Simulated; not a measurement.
# Cd2TeS: one candidate of a structure search, part 2 of 4

Aim: relax a trial structure of Cd2TeS and see where it ends.

DFT PBE, scalar-relativistic, plane waves, PAW. The steps go on from the part before.

## 3. Coarse relaxation

Changes to input.yaml since step 2:

```diff
@@ -23 +23,6 @@
   eigenvalues: true
+relax:
+  adjacent_minimum: "off"
+  f_tol: 0.04
+  max_steps: 70
+  cell: { stress_tol: 0.4 }
```

Started as:

```sh
dft run input.yaml --threads 1 --pin off --max-ram 2560MiB --backend cpu --events-out ev --progress --plain --runs-dir out
```

Standard output:

```text
Warning: RAYON_NUM_THREADS=1 ignored (pool sized by the plan → 1); use --threads N
Engine: dft, x86_64-unknown-linux-gnu
Pseudopotentials: kind: paw
Pseudopotential: Cd, paw, valence charge 20, recommended cutoff 420 eV (normal), Cd.paw
Pseudopotential: Te, paw, valence charge 16, recommended cutoff 420 eV (normal), Te.paw
Pseudopotential: S, paw, valence charge 6, recommended cutoff 420 eV (normal), S.paw
Functional definition: PBE
  parameter kappa = 0.804
  parameter beta = 0.06672455060314922
  exchange = pbe_x(kappa = kappa, mu = beta*pi^2/3)
  correlation = pbe_c(beta = beta)
Crystal: 4 atoms, lattice volume = 128.340 Å³
Basis set: ecut = 420 eV, 2511 PW (Γ), exchange–correlation on 60×60×96 points (8 copies of the dense FFT grid, shifted against one another)
Bands: 38, of which v1, the nominal top of the filled ones, is band 31 counted from 1 (30 counted from 0)
Symmetry: 16 space group operations
Space group: P4/mmm (ITA 123), of the structure as read, at distance tolerance 5.0e-5 Å
k-points: 18 of 64
Non-local potential: Cd, projectors of the file, l = 0: 3, l = 1: 2, l = 2: 2, l = 3: 1
Non-local potential: Te, projectors of the file, l = 0: 2, l = 1: 2, l = 2: 2, l = 3: 2
Non-local potential: S, projectors of the file, l = 0: 2, l = 1: 2, l = 2: 2
PAW form: soft (Blöchl's): semilocal exchange-correlation on the pseudo side does not see the compensation charge
PAW one-centre angular grid: Cd, 590 points (default); XC on 64 Gauss nodes
PAW one-centre angular grid: Te, 590 points (default); XC on 64 Gauss nodes
PAW one-centre angular grid: S, 110 points (default); XC on 64 Gauss nodes
Initial density: superposition of atomic densities (neutral atoms: chi_scale 0, normalization atom), corrected by the library's trained network
Initial wavefunctions: pseudopotential atomic-orbital guess
Functional: x = pbe(κ = 0.804, μ = 0.2195149727645171), c = pbe(β = 0.06672455060314922)
SCF iter   1: F=—  HF=-24356.490233 eV  |F-HF|=—  |Δ(HF+E_count)|=         —  Δρ=9.80e-3  dr2=9.64e-2  ethr=1.77e-3  ⟨swp⟩=7.3  Hψ=3295  notcnv=0
preconditioner: auto → Resta (q_TF=auto, 2.417 Å⁻¹)  ε∞=2.8  [insulator: Δε(μ)=0.358 eV  Ē_g=14.532 eV  σ=0.100 eV  W_gap=0.99  n_scr=36 (ndim 8)  ℏωp=19.7 eV  f_vac=0.340  D(μ)=0.03/eV (n_scr^D=0)  ε∞_Penn≈2.8  vacuum switching on, ρ_ref=1.5e-2 e/Å³]
SCF iter   2: F=—  HF=-24356.509896 eV  |F-HF|=—  |Δ(HF+E_count)|=   1.97e-2  Δρ=4.74e-3  dr2=2.20e-2  ethr=1.56e-4  ⟨swp⟩=2.1  Hψ=1232  notcnv=0  defer=29
SCF iter   3: F=—  HF=-24356.529528 eV  |F-HF|=—  |Δ(HF+E_count)|=   1.96e-2  Δρ=1.36e-3  dr2=2.25e-3  ethr=3.55e-5  ⟨swp⟩=2.2  Hψ=1034  notcnv=0  defer=29
SCF iter   4: F=—  HF=-24356.531003 eV  |F-HF|=—  |Δ(HF+E_count)|=   1.48e-3  Δρ=3.53e-4  dr2=1.67e-4  ethr=3.64e-6  ⟨swp⟩=2.0  Hψ=992  notcnv=0  defer=29
SCF iter   5: F=—  HF=-24356.531165 eV  |F-HF|=—  |Δ(HF+E_count)|=   1.61e-4  Δρ=1.08e-4  dr2=1.41e-5  ethr=2.69e-7  ⟨swp⟩=2.0  Hψ=970  notcnv=0  defer=29
SCF iter   6: F=—  HF=-24356.531331 eV  |F-HF|=—  |Δ(HF+E_count)|=   1.66e-4  Δρ=2.49e-5  dr2=8.17e-7  ethr=2.27e-8  ⟨swp⟩=2.2  Hψ=1044  notcnv=0  defer=29
SCF iter   7: F=-24356.531331 eV  HF=-24356.531331 eV  |F-HF|=5.21e-8  |Δ(HF+E_count)|=   7.83e-8  Δρ=5.62e-6  dr2=2.66e-8  ethr=1.61e-10  ⟨swp⟩=12.1  Hψ=3529  notcnv=0
SCF 1 converged in 7 iterations: F = -24356.531331 eV  dr2 = 2.66e-8
relax step   1: F+E_penalty+E_count = -24356.53133116 eV  Δ(F+E_penalty+E_count) = +0.000e0 eV  max|allowed force component| = 2.879e1 eV/Å  Δτ_max = 0.0000 Å  P = +115.185 GPa  Ω = 128.340 Å³  (7 SCF iters, dr2 threshold 1.00e-7 eV, accepted)
Crystal: 4 atoms, lattice volume = 134.697 Å³
Basis set: ecut = 420 eV, 2633 PW (Γ), exchange–correlation on 60×60×96 points (8 copies of the dense FFT grid, shifted against one another)
Initial density: handed on by an earlier stage of this run
Initial wavefunctions: those handed on with the density
iter 1 solved again at ethr=2.35e-4 eV; its pass at ethr=3.10e-3 eV (dr2=1.46e-1 eV) is discarded
SCF iter   1: F=—  HF=-24370.124850 eV  |F-HF|=—  |Δ(HF+E_count)|=         —  Δρ=1.36e-2  dr2=1.47e-1  ethr=2.35e-4  ⟨swp⟩=1.0  Hψ=3734  notcnv=0
preconditioner: auto → Resta (q_TF=auto, 2.397 Å⁻¹)  ε∞=2.9  [insulator: Δε(μ)=0.387 eV  Ē_g=13.964 eV  σ=0.100 eV  W_gap=0.99  n_scr=36 (ndim 8)  ℏωp=19.2 eV  f_vac=0.318  D(μ)=0.02/eV (n_scr^D=0)  ε∞_Penn≈2.9]
SCF iter   2: F=—  HF=-24370.106164 eV  |F-HF|=—  |Δ(HF+E_count)|=   1.87e-2  Δρ=5.89e-3  dr2=1.88e-2  ethr=2.35e-4  ⟨swp⟩=2.1  Hψ=1213  notcnv=0
SCF iter   3: F=—  HF=-24370.110947 eV  |F-HF|=—  |Δ(HF+E_count)|=   4.78e-3  Δρ=1.21e-3  dr2=9.03e-4  ethr=3.03e-5  ⟨swp⟩=2.2  Hψ=1155  notcnv=0
SCF iter   4: F=—  HF=-24370.111183 eV  |F-HF|=—  |Δ(HF+E_count)|=   2.36e-4  Δρ=2.87e-4  dr2=9.13e-5  ethr=1.46e-6  ⟨swp⟩=2.0  Hψ=996  notcnv=0
SCF iter   5: F=—  HF=-24370.111245 eV  |F-HF|=—  |Δ(HF+E_count)|=   6.23e-5  Δρ=5.98e-5  dr2=1.17e-5  ethr=1.47e-7  ⟨swp⟩=2.0  Hψ=1023  notcnv=0
SCF iter   6: F=—  HF=-24370.111250 eV  |F-HF|=—  |Δ(HF+E_count)|=   5.10e-6  Δρ=2.34e-5  dr2=1.77e-6  ethr=1.89e-8  ⟨swp⟩=2.1  Hψ=831  notcnv=0
SCF iter   7: F=-24370.111252 eV  HF=-24370.111252 eV  |F-HF|=2.25e-7  |Δ(HF+E_count)|=   1.48e-6  Δρ=9.12e-6  dr2=1.78e-7  ethr=6.45e-10  ⟨swp⟩=7.2  Hψ=3098  notcnv=0
SCF 2 converged in 7 iterations: F = -24370.111252 eV  dr2 = 1.78e-7
relax step   2: F+E_penalty+E_count = -24370.11125212 eV  Δ(F+E_penalty+E_count) = -1.358e1 eV  max|allowed force component| = 1.564e0 eV/Å  Δτ_max = 0.0970 Å  P = +75.549 GPa  Ω = 134.697 Å³  energy of the carried Pulay correction = -3.721e-3 eV  (7 SCF iters, dr2 threshold 4.00e-7 eV, accepted)
Crystal: 4 atoms, lattice volume = 141.230 Å³
Basis set: ecut = 420 eV, 2745 PW (Γ), exchange–correlation on 60×60×96 points (8 copies of the dense FFT grid, shifted against one another)
iter 1 solved again at ethr=1.34e-4 eV; its pass at ethr=3.10e-3 eV (dr2=8.28e-2 eV) is discarded
SCF iter   1: F=—  HF=-24377.317646 eV  |F-HF|=—  |Δ(HF+E_count)|=         —  Δρ=7.30e-3  dr2=8.38e-2  ethr=1.34e-4  ⟨swp⟩=1.4  Hψ=3691  notcnv=0
preconditioner: auto → Resta (q_TF=auto, 2.378 Å⁻¹)  ε∞=3.0  [insulator: Δε(μ)=0.587 eV  Ē_g=13.326 eV  σ=0.100 eV  W_gap=1.00  n_scr=36 (ndim 8)  ℏωp=18.7 eV  f_vac=0.318  D(μ)=0.00/eV (n_scr^D=0)  ε∞_Penn≈3.0]
SCF iter   2: F=—  HF=-24377.295486 eV  |F-HF|=—  |Δ(HF+E_count)|=   2.22e-2  Δρ=2.75e-3  dr2=7.45e-3  ethr=1.34e-4  ⟨swp⟩=2.0  Hψ=1078  notcnv=0
SCF iter   3: F=—  HF=-24377.295091 eV  |F-HF|=—  |Δ(HF+E_count)|=   3.95e-4  Δρ=8.68e-4  dr2=8.44e-4  ethr=1.20e-5  ⟨swp⟩=2.0  Hψ=1008  notcnv=0
SCF iter   4: F=—  HF=-24377.295166 eV  |F-HF|=—  |Δ(HF+E_count)|=   7.50e-5  Δρ=2.07e-4  dr2=9.18e-5  ethr=1.36e-6  ⟨swp⟩=2.1  Hψ=985  notcnv=0
SCF iter   5: F=—  HF=-24377.295126 eV  |F-HF|=—  |Δ(HF+E_count)|=   3.94e-5  Δρ=7.24e-5  dr2=1.50e-5  ethr=1.48e-7  ⟨swp⟩=2.0  Hψ=991  notcnv=0
SCF iter   6: F=—  HF=-24377.295135 eV  |F-HF|=—  |Δ(HF+E_count)|=   8.24e-6  Δρ=2.00e-5  dr2=1.42e-6  ethr=2.42e-8  ⟨swp⟩=2.7  Hψ=1087  notcnv=0
SCF iter   7: F=-24377.295137 eV  HF=-24377.295137 eV  |F-HF|=1.18e-7  |Δ(HF+E_count)|=   1.80e-6  Δρ=5.88e-6  dr2=6.42e-8  ethr=6.45e-10  ⟨swp⟩=7.4  Hψ=3174  notcnv=0
SCF 3 converged in 7 iterations: F = -24377.295137 eV  dr2 = 6.42e-8
relax step   3: F+E_penalty+E_count = -24377.29513665 eV  Δ(F+E_penalty+E_count) = -7.184e0 eV  max|allowed force component| = 4.856e0 eV/Å  Δτ_max = 0.0254 Å  P = +51.845 GPa  Ω = 141.230 Å³  energy of the carried Pulay correction = -7.362e-3 eV  (7 SCF iters, dr2 threshold 4.00e-7 eV, accepted)
[... from here on, the SCF cycles and remarks between the steps are left out ...]
relax step   4: F+E_penalty+E_count = -24382.25010850 eV  Δ(F+E_penalty+E_count) = -4.955e0 eV  max|allowed force component| = 2.363e0 eV/Å  Δτ_max = 0.0105 Å  P = +34.386 GPa  Ω = 147.887 Å³  energy of the carried Pulay correction = -1.090e-2 eV  (7 SCF iters, dr2 threshold 4.00e-7 eV, accepted)
relax step   5: F+E_penalty+E_count = -24385.43256783 eV  Δ(F+E_penalty+E_count) = -3.182e0 eV  max|allowed force component| = 9.296e-1 eV/Å  Δτ_max = 0.0096 Å  P = +21.689 GPa  Ω = 154.843 Å³  energy of the carried Pulay correction = -1.441e-2 eV  (7 SCF iters, dr2 threshold 4.00e-7 eV, accepted)
relax step   6: F+E_penalty+E_count = -24387.34905341 eV  Δ(F+E_penalty+E_count) = -1.916e0 eV  max|allowed force component| = 8.553e-1 eV/Å  Δτ_max = 0.0010 Å  P = +11.896 GPa  Ω = 163.854 Å³  energy of the carried Pulay correction = -1.872e-2 eV  (6 SCF iters, dr2 threshold 4.00e-7 eV, accepted)
relax step   7: F+E_penalty+E_count = -24388.27134065 eV  Δ(F+E_penalty+E_count) = -9.223e-1 eV  max|allowed force component| = 6.466e-1 eV/Å  Δτ_max = 0.0039 Å  P = +4.452 GPa  Ω = 173.127 Å³  energy of the carried Pulay correction = -2.290e-2 eV  (6 SCF iters, dr2 threshold 4.00e-7 eV, accepted)
relax step   8: F+E_penalty+E_count = -24388.45891628 eV  Δ(F+E_penalty+E_count) = -1.876e-1 eV  max|allowed force component| = 4.055e-1 eV/Å  Δτ_max = 0.0070 Å  P = +0.431 GPa  Ω = 179.000 Å³  energy of the carried Pulay correction = -2.541e-2 eV  (6 SCF iters, dr2 threshold 4.00e-7 eV, accepted)
relax step   9: F+E_penalty+E_count = -24388.46989479 eV  Δ(F+E_penalty+E_count) = -1.098e-2 eV  max|allowed force component| = 2.524e-1 eV/Å  Δτ_max = 0.0049 Å  P = -0.026 GPa  Ω = 177.086 Å³  energy of the carried Pulay correction = -2.460e-2 eV  (6 SCF iters, dr2 threshold 4.00e-7 eV, accepted)
relax step  10: F+E_penalty+E_count = -24388.47763828 eV  Δ(F+E_penalty+E_count) = -7.743e-3 eV  max|allowed force component| = 7.531e-2 eV/Å  Δτ_max = 0.0063 Å  P = -0.087 GPa  Ω = 173.412 Å³  energy of the carried Pulay correction = -2.302e-2 eV  (6 SCF iters, dr2 threshold 4.00e-7 eV, accepted)
relax step  11: F+E_penalty+E_count = -24388.48935195 eV  Δ(F+E_penalty+E_count) = -1.171e-2 eV  max|allowed force component| = 6.951e-2 eV/Å  Δτ_max = 0.0078 Å  P = -0.084 GPa  Ω = 165.657 Å³  energy of the carried Pulay correction = -1.956e-2 eV  (6 SCF iters, dr2 threshold 3.54e-7 eV, accepted)
relax step  12: F+E_penalty+E_count = -24388.50728479 eV  Δ(F+E_penalty+E_count) = -1.793e-2 eV  max|allowed force component| = 1.257e-1 eV/Å  Δτ_max = 0.0105 Å  P = -0.183 GPa  Ω = 150.616 Å³  energy of the carried Pulay correction = -1.230e-2 eV  (7 SCF iters, dr2 threshold 3.02e-7 eV, accepted)
relax step  13: F+E_penalty+E_count = -24388.53798314 eV  Δ(F+E_penalty+E_count) = -3.070e-2 eV  max|allowed force component| = 1.333e-1 eV/Å  Δτ_max = 0.0087 Å  P = -0.639 GPa  Ω = 136.310 Å³  energy of the carried Pulay correction = -4.636e-3 eV  (7 SCF iters, dr2 threshold 4.00e-7 eV, accepted)
relax step  14: F+E_penalty+E_count = -24388.59651518 eV  Δ(F+E_penalty+E_count) = -5.853e-2 eV  max|allowed force component| = 1.869e-1 eV/Å  Δτ_max = 0.0056 Å  P = -0.459 GPa  Ω = 122.319 Å³  energy of the carried Pulay correction = +3.698e-3 eV  (8 SCF iters, dr2 threshold 4.00e-7 eV, accepted)
relax step  15: F+E_penalty+E_count = -24388.65599182 eV  Δ(F+E_penalty+E_count) = -5.948e-2 eV  max|allowed force component| = 5.086e-1 eV/Å  Δτ_max = 0.0046 Å  P = +0.324 GPa  Ω = 109.147 Å³  energy of the carried Pulay correction = +1.244e-2 eV  (8 SCF iters, dr2 threshold 4.00e-7 eV, accepted)
relax step  16: F+E_penalty+E_count = -24388.67285369 eV  Δ(F+E_penalty+E_count) = -1.686e-2 eV  max|allowed force component| = 2.413e-1 eV/Å  Δτ_max = 0.0132 Å  P = +0.614 GPa  Ω = 104.885 Å³  energy of the carried Pulay correction = +1.549e-2 eV  (7 SCF iters, dr2 threshold 4.00e-7 eV, accepted)
relax step  17: F+E_penalty+E_count = -24388.67267461 eV  Δ(F+E_penalty+E_count) = +1.791e-4 eV  max|allowed force component| = 1.619e-1 eV/Å  Δτ_max = 0.0109 Å  P = -0.346 GPa  Ω = 106.776 Å³  energy of the carried Pulay correction = +1.412e-2 eV  (5 SCF iters, dr2 threshold 4.00e-7 eV, accepted)
relax step  18: F+E_penalty+E_count = -24388.67593359 eV  Δ(F+E_penalty+E_count) = -3.259e-3 eV  max|allowed force component| = 2.180e-2 eV/Å  Δτ_max = 0.0039 Å  P = -0.122 GPa  Ω = 105.254 Å³  energy of the carried Pulay correction = +1.522e-2 eV  (6 SCF iters, dr2 threshold 4.00e-7 eV, accepted)
relax step  19: F+E_penalty+E_count = -24389.51878688 eV  Δ(F+E_penalty+E_count) = -8.429e-1 eV  max|allowed force component| = 2.723e-2 eV/Å  Δτ_max = 0.0000 Å  P = +8.126 GPa  Ω = 105.254 Å³  stress off target by 2.34e1 GPa  SCF on the basis re-selected at this cell (its energy is not comparable with the rows above)  (8 SCF iters)
relax step  20: F+E_penalty+E_count = -24389.92315995 eV  Δ(F+E_penalty+E_count) = -4.044e-1 eV  max|allowed force component| = 1.039e-1 eV/Å  Δτ_max = 0.0064 Å  P = +4.335 GPa  Ω = 108.737 Å³  energy of the carried Pulay correction = -9.235e-4 eV  (9 SCF iters, dr2 threshold 4.00e-7 eV, accepted)
relax step  21: F+E_penalty+E_count = -24390.16661348 eV  Δ(F+E_penalty+E_count) = -2.435e-1 eV  max|allowed force component| = 1.891e-1 eV/Å  Δτ_max = 0.0013 Å  P = +2.134 GPa  Ω = 109.676 Å³  energy of the carried Pulay correction = -1.264e-3 eV  (7 SCF iters, dr2 threshold 4.00e-7 eV, accepted)
relax step  22: F+E_penalty+E_count = -24390.22829825 eV  Δ(F+E_penalty+E_count) = -6.168e-2 eV  max|allowed force component| = 2.476e-2 eV/Å  Δτ_max = 0.0247 Å  P = +1.025 GPa  Ω = 107.592 Å³  energy of the carried Pulay correction = -9.212e-4 eV  (11 SCF iters, dr2 threshold 4.00e-7 eV, accepted)
relax step  23: F+E_penalty+E_count = -24390.23184631 eV  Δ(F+E_penalty+E_count) = -3.548e-3 eV  max|allowed force component| = 1.244e-1 eV/Å  Δτ_max = 0.0004 Å  P = -0.828 GPa  Ω = 113.581 Å³  energy of the carried Pulay correction = -2.277e-3 eV  (7 SCF iters, dr2 threshold 4.00e-7 eV, accepted)
relax step  24: F+E_penalty+E_count = -24390.23822865 eV  Δ(F+E_penalty+E_count) = -6.382e-3 eV  max|allowed force component| = 5.746e-3 eV/Å  Δτ_max = 0.0059 Å  P = +0.213 GPa  Ω = 110.122 Å³  energy of the carried Pulay correction = -1.505e-3 eV  (6 SCF iters, dr2 threshold 4.00e-7 eV, accepted)
Basis set: ecut = 420 eV, 2157 PW (Γ), exchange–correlation on 48×48×150 points (8 copies of the dense FFT grid, shifted against one another)
iter 1 solved again at ethr=6.12e-8 eV; its pass at ethr=3.10e-3 eV (dr2=3.79e-5 eV) is discarded
SCF iter   1: F=—  HF=-24390.239544 eV  |F-HF|=—  |Δ(HF+E_count)|=         —  Δρ=2.12e-4  dr2=3.34e-6  ethr=6.12e-8  ⟨swp⟩=3.9  Hψ=4668  notcnv=0
preconditioner: auto → LDOS  [insulator: Δε(μ)=0.222 eV  Ē_g=11.044 eV  σ=0.100 eV  W_gap=0.53  n_scr=28 (ndim 8)  ℏωp=21.2 eV  f_vac=0.030  D(μ)=3.19/eV (n_scr^D=26)  ε∞_Penn≈4.7  β→1.0]
SCF iter   2: F=—  HF=-24390.239941 eV  |F-HF|=—  |Δ(HF+E_count)|=   3.97e-4  Δρ=4.41e-5  dr2=1.51e-6  ethr=5.38e-9  ⟨swp⟩=2.1  Hψ=1210  notcnv=0
SCF iter   3: F=—  HF=-24390.239940 eV  |F-HF|=—  |Δ(HF+E_count)|=   7.78e-7  Δρ=2.27e-5  dr2=3.66e-7  ethr=2.44e-9  ⟨swp⟩=2.0  Hψ=1229  notcnv=0
SCF iter   4: F=—  HF=-24390.239940 eV  |F-HF|=—  |Δ(HF+E_count)|=   2.34e-7  Δρ=6.69e-6  dr2=3.21e-8  ethr=5.90e-10  ⟨swp⟩=2.0  Hψ=864  notcnv=0
SCF iter   5: F=-24390.239940 eV  HF=-24390.239940 eV  |F-HF|=6.55e-11  |Δ(HF+E_count)|=   2.13e-8  Δρ=1.21e-6  dr2=9.96e-10  ethr=4.13e-12  ⟨swp⟩=4.4  Hψ=2980  notcnv=0
SCF 25 converged in 5 iterations: F = -24390.239940 eV  dr2 = 9.96e-10
relax step  25: F+E_penalty+E_count = -24390.23994010 eV  Δ(F+E_penalty+E_count) = -1.711e-3 eV  max|allowed force component| = 5.697e-3 eV/Å  Δτ_max = 0.0000 Å  P = +0.235 GPa  Ω = 110.122 Å³  stress off target by 3.49e-1 GPa  SCF on the basis re-selected at this cell (its energy is not comparable with the rows above)  (5 SCF iters)
basis re-selected at this cell: Δ(F+E_penalty+E_count) = -1.711e-3 eV, ΔP = +0.022 GPa vs the last step (what re-selecting the basis moved, of the pressure what is left beyond the Pulay correction that the steps carried, after the strain that the cell walked since its last selection, with what the two solves' SCF thresholds leave and, on support functions, any second-order correction that the steps lacked; it is no measure of the basis error at this ecutwfc). The dense FFT grid was sized anew with the basis: this SCF ran on 24×24×75 points, the steps before it on 24×24×72, so part of this shift can come from that change (see relax.cell in the input reference). This SCF's stress stands 3.49e-1 GPa from its target on what of the cell is left free (relax.cell.stress_tol is 4.00e-1 GPa) and its largest allowed force component is 5.70e-3 eV/Å (relax.f_tol is 4.00e-2 eV/Å): within both
SCF converged after 5 iterations
Free energy (F): -24390.239940 eV
Harris-Foulkes:  -24390.239940 eV  (|F-HF|=6.55e-11)
Internal energy: -24390.223978 eV  (E = F + TS)
E sigma→0 (E₀):  -24390.231959 eV
Entropy (-TS):   -0.015962 eV (-3.991 meV/atom)
Fermi energy:    8.904884 eV
--- Per-component energies (eV) ---
  E_band       = -1249.570558
  E_kinetic    = 1293.056815
  E_local      = -9191.878319  (includes V_loc(G=0)·N_el)
  E_nonlocal   = -216.492811
  E_hartree    = 4480.417340
  E_xc         = -572.817735
  E_vxc        = -631.982516  (∫ρ·V_xc dr)
  E_paw        = -13427.470145  (= ΣΔE_a)
  E_vpaw       = -1463.104769  (= ΣTr[D̂ρ^β])
  E_aug_tail   = -0.000143  (compensation charges beyond the density's cutoff)
  E_ewald      = -6755.038980
  E_smearing   = -0.015962  (= −TS)
  E_closure    = -0.000000  (closes the sum)
  Σ components = -24390.239940   (vs F -24390.239940, Δ=0.00e0)
--- Forces (eV/Å), atoms counted from 1 ---
  atom   1  Cd    -0.00000000     0.00000000     0.00569710
  atom   2  Cd     0.00000000     0.00000000    -0.00569710
  atom   3  Te    -0.00000000     0.00000000     0.00000000
  atom   4  S      0.00000000     0.00000000     0.00000000
  max |Σ_I F_I| component: 8.67e-19 eV/Å
--- Stress (GPa, compression-positive) ---
        0.349455      -0.000000      -0.000000
       -0.000000       0.349455      -0.000000
       -0.000000      -0.000000       0.005493
  P = ⅓ Tr σ = 0.2348 GPa (2.348 kbar)
--- Band table (eV; the first three rows and the last of 18) ---
  k-point 0: bands = ["-94.0256", "-94.0256", "-55.0945", "-55.0945", "-55.0945", "-55.0945", "-55.0421", "-55.0421", "-27.7340", "-27.6803", "-27.6803", "-27.6562", "-27.5968", "-4.4769", "-3.5646", "-0.4562", "-0.4554", "-0.4434", "-0.0740", "0.2720", "0.2720", "0.2858", "0.2858", "0.3964", "0.3965", "2.0740", "4.4178", "4.6708", "8.9106", "8.9106", "9.9953", "11.3557", "11.3557", "11.8379", "16.0409", "16.3232", "16.4347", "16.7898"]
  k-point 1: bands = ["-94.0256", "-94.0256", "-55.0945", "-55.0945", "-55.0945", "-55.0945", "-55.0421", "-55.0421", "-27.7340", "-27.6803", "-27.6803", "-27.6562", "-27.5968", "-4.4702", "-3.5804", "-0.4561", "-0.4555", "-0.3830", "-0.1096", "0.2737", "0.2737", "0.2841", "0.2841", "0.3964", "0.3965", "2.2188", "3.4619", "5.8630", "8.9116", "8.9116", "8.9280", "11.3520", "11.3520", "12.9230", "15.6999", "16.2834", "16.3232", "16.7882"]
  k-point 2: bands = ["-94.0256", "-94.0256", "-55.0945", "-55.0945", "-55.0945", "-55.0945", "-55.0421", "-55.0421", "-27.7340", "-27.6803", "-27.6803", "-27.6562", "-27.5968", "-4.4634", "-3.5962", "-0.4561", "-0.4555", "-0.2940", "-0.1737", "0.2762", "0.2762", "0.2816", "0.2816", "0.3964", "0.3965", "2.6139", "2.7434", "7.2229", "7.4874", "8.9126", "8.9126", "11.3482", "11.3482", "14.3473", "14.6271", "16.2496", "16.3232", "16.7814"]
  k-point 17: bands = ["-94.0243", "-94.0243", "-55.1079", "-55.1079", "-55.1079", "-55.1079", "-55.0400", "-55.0400", "-27.7012", "-27.6958", "-27.6958", "-27.6303", "-27.5612", "-2.9328", "-0.6696", "-0.2628", "-0.2618", "-0.0358", "-0.0358", "-0.0228", "-0.0228", "0.4785", "0.6392", "0.6393", "0.8182", "5.7078", "5.7078", "5.7821", "5.7821", "6.2929", "7.5339", "11.1033", "11.1033", "11.1653", "11.1653", "12.2391", "12.7347", "13.0765"]
--- Relaxed structure (23 steps of the walk, 23 accepted, 2 SCFs on fresh bases) ---
  F+E_penalty+E_count = -24390.23994010 eV   max|allowed force component| = 5.697e-3 eV/Å   (the final SCF, on the basis selected at the relaxed cell)
  cell:  # Å, volume = 110.1216 Å³
    - [3.1839625199218693, -1.9856888211877017e-33, 0.0]
    - [-1.6191001157376644e-33, 3.1839625199218693, 0.0]
    - [0.0, 0.0, 10.862673086398164]
  atoms:
    - { symbol: Cd, position: [-8.782046297068371e-36, 2.0440019926790883e-36, 0.7351213713632718] }
    - { symbol: Cd, position: [-3.416954274550924e-35, 3.1458898593648894e-36, 0.26487862863672834] }
    - { symbol: Te, position: [7.617350822365231e-35, -5.779401860738773e-36, -5.383979658054436e-19] }
    - { symbol: S, position: [-3.3221919181074704e-35, 5.895100086947953e-37, 0.5000000000000001] }
```

Wall time 50 s (1 thread of AMD EPYC 9R45 (Zen 5), shared host); peak memory 0.47 GiB.

Relaxation path:

| step | E - E(step 1) (eV/cell) | largest force component (eV/Å) | pressure (GPa) | volume (Å³) |
| --- | --- | --- | --- | --- |
| 1 | 0.0000 | 28.7917 | 115.18 | 128.34 |
| 2 | -13.5799 | 1.5636 | 75.55 | 134.70 |
| 3 | -20.7638 | 4.8562 | 51.85 | 141.23 |
| 4 | -25.7188 | 2.3635 | 34.39 | 147.89 |
| 5 | -28.9012 | 0.9296 | 21.69 | 154.84 |
| 6 | -30.8177 | 0.8553 | 11.90 | 163.85 |
| 7 | -31.7400 | 0.6466 | 4.45 | 173.13 |
| 8 | -31.9276 | 0.4055 | 0.43 | 179.00 |
| 9 | -31.9386 | 0.2524 | -0.03 | 177.09 |
| 10 | -31.9463 | 0.0753 | -0.09 | 173.41 |
| 11 | -31.9580 | 0.0695 | -0.08 | 165.66 |
| 12 | -31.9760 | 0.1257 | -0.18 | 150.62 |
| 13 | -32.0067 | 0.1333 | -0.64 | 136.31 |
| 14 | -32.0652 | 0.1869 | -0.46 | 122.32 |
| 15 | -32.1247 | 0.5086 | 0.32 | 109.15 |
| 16 | -32.1415 | 0.2413 | 0.61 | 104.88 |
| 17 | -32.1413 | 0.1619 | -0.35 | 106.78 |
| 18 | -32.1446 | 0.0218 | -0.12 | 105.25 |
| 19 | -32.9875 | 0.0272 | 8.13 | 105.25 |
| 20 | -33.3918 | 0.1039 | 4.34 | 108.74 |
| 21 | -33.6353 | 0.1891 | 2.13 | 109.68 |
| 22 | -33.6970 | 0.0248 | 1.02 | 107.59 |
| 23 | -33.7005 | 0.1244 | -0.83 | 113.58 |
| 24 | -33.7069 | 0.0057 | 0.21 | 110.12 |
| 25 | -33.7086 | 0.0057 | 0.23 | 110.12 |

Step 1 is the start. Steps 19, 25 each repeat the geometry before them on a plane-wave basis chosen anew, so the energy can jump there without any move.

|  | before | after | change |
| --- | --- | --- | --- |
| a (Å) | 4.267 | 3.184 | -25.4 % |
| b (Å) | 4.267 | 3.184 | -25.4 % |
| c (Å) | 7.048 | 10.863 | +54.1 % |
| volume (Å³/atom) | 32.08 | 27.53 | -14.2 % |
| shortest distance (Å) | 1.751 | 2.554 | +45.9 % |
| space group (0.01 Å) | P4/mmm | P4/mmm | same |

The run keeps the 16 symmetry operations of the start, so it could not have lowered the symmetry.

(Continued in part 3 of 4.)
